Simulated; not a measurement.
# Mo3Se4: the cost of one run

Method: DFT, PBE, plane-wave PAW, default files, scalar-relativistic, frozen cores.

## Step 1: The starting structure

The structure is trigonal, space group R-3 (No. 148). Conventional cell: a = 9.545 Å, b = 9.545 Å, c = 11.210 Å, α = 90.00°, β = 90.00°, γ = 120.00°. Mo (site symmetry 1) is surrounded by 5 Se at 2.55 to 2.60 Å and 4 Mo at 2.68 to 2.84 Å. Se (site symmetry 1) has 4 Mo at 2.55 to 2.60 Å as nearest neighbours. Se (site symmetry 3) is surrounded by 3 Mo at 2.55 Å.

Coordinates:

```cif
data_structure
_symmetry_space_group_name_H-M 'P 1'
_symmetry_Int_Tables_number 1
_cell_length_a 6.6582
_cell_length_b 6.6582
_cell_length_c 6.6582
_cell_angle_alpha 91.579
_cell_angle_beta 91.579
_cell_angle_gamma 91.579
_cell_volume 294.83
loop_
_atom_site_label
_atom_site_type_symbol
_atom_site_fract_x
_atom_site_fract_y
_atom_site_fract_z
_atom_site_occupancy
Mo1 Mo 0.22300 0.41290 0.54610 1
Mo2 Mo 0.54610 0.22300 0.41290 1
Mo3 Mo 0.41290 0.54610 0.22300 1
Mo4 Mo 0.77700 0.58710 0.45390 1
Mo5 Mo 0.45390 0.77700 0.58710 1
Mo6 Mo 0.58710 0.45390 0.77700 1
Se1 Se 0.37920 0.12740 0.74470 1
Se2 Se 0.74470 0.37920 0.12740 1
Se3 Se 0.12740 0.74470 0.37920 1
Se4 Se 0.62080 0.87260 0.25530 1
Se5 Se 0.25530 0.62080 0.87260 1
Se6 Se 0.87260 0.25530 0.62080 1
Se7 Se 0.21370 0.21370 0.21370 1
Se8 Se 0.78630 0.78630 0.78630 1
```

The earlier run gave: no gap over 0.1 eV on the mesh, largest force 0.159 eV/Å, pressure 2.5 GPa.

Site by site (atoms counted from 1):

```tsv
site	atoms	first shell	V_zz (10²¹ V/m²)	η	C_Q (MHz)
Mo	1, 2, 3, 4, …	5 Se at 2.55–2.60 Å	2.85	0.75	-1.51 (⁹⁵Mo)
Se7	7, 8, 9, 10, …	4 Mo at 2.55–2.60 Å	-8.28	0.76	–
Se13	13, 14	3 Mo at 2.55 Å	-3.30	0.00	–
```

Conventions: |V_zz| ≥ |V_yy| ≥ |V_xx|, η = (V_xx − V_yy)/V_zz, C_Q = eQV_zz/h. Quadrupole moments are those of Pyykkö's year-2017 table. A dash under C_Q marks elements without a common quadrupolar isotope.

## Step 2: Z stretched by -3 %, ions relaxed

input.yaml

```yaml
crystal:
  lattice:
    - [4.7724994633, 2.7554038498, 3.6245699]
    - [-4.7724994633, 2.7554038498, 3.6245699]
    - [0.0, -5.5108076996, 3.6245699]
  atoms:
    - { symbol: Mo, position: [0.2232559648, 0.4139637833, 0.5460400172] }
    - { symbol: Mo, position: [0.5460400172, 0.2232559648, 0.4139637833] }
    - { symbol: Mo, position: [0.4139637833, 0.5460400172, 0.2232559648] }
    - { symbol: Mo, position: [0.7767440352, 0.5860362167, 0.4539599828] }
    - { symbol: Mo, position: [0.4539599828, 0.7767440352, 0.5860362167] }
    - { symbol: Mo, position: [0.5860362167, 0.4539599828, 0.7767440352] }
    - { symbol: Se, position: [0.379542308, 0.1271124008, 0.7475322152] }
    - { symbol: Se, position: [0.7475322152, 0.379542308, 0.1271124008] }
    - { symbol: Se, position: [0.1271124008, 0.7475322152, 0.379542308] }
    - { symbol: Se, position: [0.620457692, 0.8728875992, 0.2524677848] }
    - { symbol: Se, position: [0.2524677848, 0.620457692, 0.8728875992] }
    - { symbol: Se, position: [0.8728875992, 0.2524677848, 0.620457692] }
    - { symbol: Se, position: [0.2137882949, 0.2137882949, 0.2137882949] }
    - { symbol: Se, position: [0.7862117051, 0.7862117051, 0.7862117051] }
kpoints:
  mp_grid: { grid: [6, 6, 6] }
scf:
  occupations: { method: fermi_dirac, width: 0.05 }
hamiltonian:
  xc: pbe
  pseudopotentials: { kind: paw, frozen_core: stored }
output:
  forces: true
  stress: true
  populations: true
  efg: { quadrupole_moments_barn: { Mo: -0.022 } }
relax:
  f_tol: 0.02
  max_steps: 60
```

Run with:

```console
$ dft run input.yaml --threads 4 --pin off --max-ram 8192MiB --backend cpu --events-out ev --progress --plain --runs-dir out
```

Q: Estimate wall time and peak memory on 4 threads of Intel Xeon Platinum 8488C (Sapphire Rapids), shared host.

About 58 s, with a peak of 1.9 GiB.
